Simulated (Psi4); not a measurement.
# CH3BFNO (SMILES NC1(F)BO1) at PBE0/def2-TZVP (ints tolerance 1e-08, sweep point 4)

Aim: the vertical singlet–triplet gap of CH3BFNO at PBE0/def2-TZVP (ints tolerance 1e-08, sweep point 4), from 2 runs. 

Program for the calculation: Psi4 1.11.

4 further runs of the same task are left out: 4 set aside as unsound or not needed. Runs told in other sessions of the task aren't counted.

## (1) The structure to begin with

The species is CH3BFNO (8 atoms), meant as a singlet with charge 0. As SMILES, `NC1(F)BO1`. The coordinates come from a PBE0-D4/def2-TZVP relaxation. This is one conformer, not always the lowest.

Bond lengths: N1–C2 1.387 Å, C2–F3 1.372 Å, C2–B4 1.510 Å, C2–O5 1.462 Å, B4–O5 1.335 Å, N1–H6 1.009 Å, N1–H7 1.013 Å, B4–H8 1.182 Å. Some angles: N1–C2–F3 113.8°, N1–C2–B4 127.1°, N1–C2–O5 115.3°, F3–C2–B4 118.6°, F3–C2–O5 108.3°, B4–C2–O5 53.3°, C2–B4–O5 61.5°, C2–O5–B4 65.2°, C2–N1–H6 112.2°, C2–N1–H7 112.6°.

## (2) A single-point energy at PBE0/def2-TZVP (ints tolerance 1e-08, sweep point 4)

Contents of input.inp:

```
memory 1600 mb

molecule m {
  N     -0.431000     1.148400     0.184600
  C      0.054100    -0.061200    -0.289600
  F      0.122100    -0.132700    -1.658300
  B      0.337600    -1.307200     0.515100
  O      1.346900    -0.473000     0.255300
  H     -1.439500     1.170100     0.211400
  H     -0.075300     1.941600    -0.336200
  H      0.177200    -2.343100     1.061900
  units angstrom
  symmetry c1
}

set basis def2-TZVP
set puream true
set scf_type direct
set dft_radial_points 99
set dft_spherical_points 590
set ints_tolerance 1e-08
set maxiter 60

E, wfn = energy('pbe0', return_wfn=True)
```

Command:

```
$ psi4 -n 1 input.inp input.out
```

input.out:

```text
[...]
  Running in c1 symmetry.
[...]
  Nuclear repulsion =  167.411286225685387
[...]
  Multiplicity = 1
[...]
  Nalpha       = 19
  Nbeta        = 19
[...]
    Number of basis functions: 173
[...]
   @DF-RKS iter   1:  -294.11226527278814   -2.38440e-01   4.71431e-03 DIIS/ADIIS
[...]
   @RKS iter  11:  -294.37482597711352   -1.28680e-07   3.06625e-07 DIIS
[...]
    Orbital Energies [Eh]
    ---------------------
    Doubly Occupied:
       1A    -24.768309     2A    -19.252987     3A    -14.394351
       4A    -10.368921     5A     -6.824968     6A     -1.252052
       7A     -1.109999     8A     -0.940117     9A     -0.665572
      10A     -0.580226    11A     -0.561758    12A     -0.535134
      13A     -0.506350    14A     -0.455489    15A     -0.443194
      16A     -0.406557    17A     -0.389464    18A     -0.306131
      19A     -0.298403
[...]
  @RKS Final Energy:  -294.37482597711352
   => Energetics <=
    Nuclear Repulsion Energy =            167.4112862256853873
    One-Electron Energy =                -735.8008926112447625
    Two-Electron Energy =                 301.5596515517285638
    DFT Exchange-Correlation Energy =     -27.5448711432827480
    Empirical Dispersion Energy =           0.0000000000000000
    VV10 Nonlocal Energy =                  0.0000000000000000
    Total Energy =                       -294.3748259771135167
[...]
 Multipole Moments:
 ------------------------------------------------------------------------------------
     Multipole            Electronic (a.u.)      Nuclear  (a.u.)        Total (a.u.)
 ------------------------------------------------------------------------------------
 L = 1.  Multiply by 2.5417464519 to convert [e a0] to [Debye]
 Dipole X            :          1.2055046           -1.9382319           -0.7327273
 Dipole Y            :         -2.0318205            2.1889003            0.1570798
 Dipole Z            :         -1.9937969            2.2175885            0.2237916
 Magnitude           :                                                    0.7820780
[...]
```

Run time: 54 s. Hardware: 1 thread of Intel Xeon Platinum 8259CL at 2.50GHz (Skylake/Cascade Lake), shared host; peak memory 1.2 GiB.

## (3) The triplet at the same level

Contents of ch3bfno.inp:

```
memory 1600 mb

molecule geom {
  0 3
  N     -0.431000     1.148400     0.184600
  C      0.054100    -0.061200    -0.289600
  F      0.122100    -0.132700    -1.658300
  B      0.337600    -1.307200     0.515100
  O      1.346900    -0.473000     0.255300
  H     -1.439500     1.170100     0.211400
  H     -0.075300     1.941600    -0.336200
  H      0.177200    -2.343100     1.061900
  symmetry c1
}

set globals {
  basis                def2-TZVP
  reference            uks
  puream               true
  scf_type             direct
  dft_radial_points    99
  dft_spherical_points 590
  ints_tolerance       1e-08
  maxiter              100
}

E, wfn = energy("pbe0", return_wfn=True)
```

Command:

```
$ psi4 -n 1 ch3bfno.inp ch3bfno.out
```

ch3bfno.out:

```text
[...]
  Running in c1 symmetry.
[...]
  Nuclear repulsion =  167.411286225685387
[...]
  Multiplicity = 3
[...]
  Nalpha       = 20
  Nbeta        = 18
[...]
    Number of basis functions: 173
[...]
   @DF-UKS iter   1:  -293.89190094530784   -1.80756e-02   4.78953e-03 DIIS/ADIIS
[...]
   @UKS iter  14:  -294.19186903391335   -1.05379e-07   5.28126e-07 DIIS
[...]
   @S^2 Observed:                2.006916208E+00
[...]
    Orbital Energies [Eh]
    ---------------------
    Alpha Occupied:
       1A    -24.822583     2A    -19.274851     3A    -14.429135
       4A    -10.452634     5A     -6.792825     6A     -1.302807
       7A     -1.141303     8A     -0.980695     9A     -0.719335
      10A     -0.628560    11A     -0.606533    12A     -0.578183
      13A     -0.531267    14A     -0.496310    15A     -0.468407
      16A     -0.421180    17A     -0.416718    18A     -0.364116
      19A     -0.333476    20A     -0.122389
    Alpha Virtual:
      21A      0.017928    22A      0.047236    23A      0.069439
      24A      0.084557    25A      0.092939    26A      0.099942
[...]
  @UKS Final Energy:  -294.19186903391335
   => Energetics <=
    Nuclear Repulsion Energy =            167.4112862256853873
    One-Electron Energy =                -734.6063109250559364
    Two-Electron Energy =                 300.5099203226569671
    DFT Exchange-Correlation Energy =     -27.5067646571997173
    Empirical Dispersion Energy =           0.0000000000000000
    VV10 Nonlocal Energy =                  0.0000000000000000
    Total Energy =                       -294.1918690339133491
  UHF NO Occupations:
  HONO-2 :   18  A 1.9985926
  HONO-1 :   19  A 1.0000000
[...]
 Multipole Moments:
 ------------------------------------------------------------------------------------
     Multipole            Electronic (a.u.)      Nuclear  (a.u.)        Total (a.u.)
 ------------------------------------------------------------------------------------
 L = 1.  Multiply by 2.5417464519 to convert [e a0] to [Debye]
 Dipole X            :          1.1790744           -1.9382319           -0.7591575
 Dipole Y            :         -1.1247469            2.1889003            1.0641534
 Dipole Z            :         -2.5383222            2.2175885           -0.3207337
 Magnitude           :                                                    1.3459616
[...]
```

Wall time 1.8 min (1 thread of Intel Xeon Platinum 8259CL at 2.50GHz (Skylake/Cascade Lake), shared host); peak memory 1.2 GiB.

## (4) Results

At PBE0/def2-TZVP (ints tolerance 1e-08, sweep point 4):

| quantity | value |
| --- | --- |
| singlet: total energy | -294.37483 Eh |
| singlet: dipole moment | 1.99 D |
| singlet: HOMO energy | -8.12 eV |
| singlet: LUMO energy | -0.74 eV |
| singlet: HOMO–LUMO gap | 7.38 eV |
| triplet: total energy | -294.19187 Eh |
| triplet: dipole moment | 3.42 D |
| triplet: HOMO energy (highest over α and β) | -3.33 eV |
| triplet: ⟨S²⟩ | 2.007 |
| vertical energy of the triplet above the singlet | 4.979 eV |

At this shape the triplet lies 4.98 eV (480 kJ/mol) above the singlet.
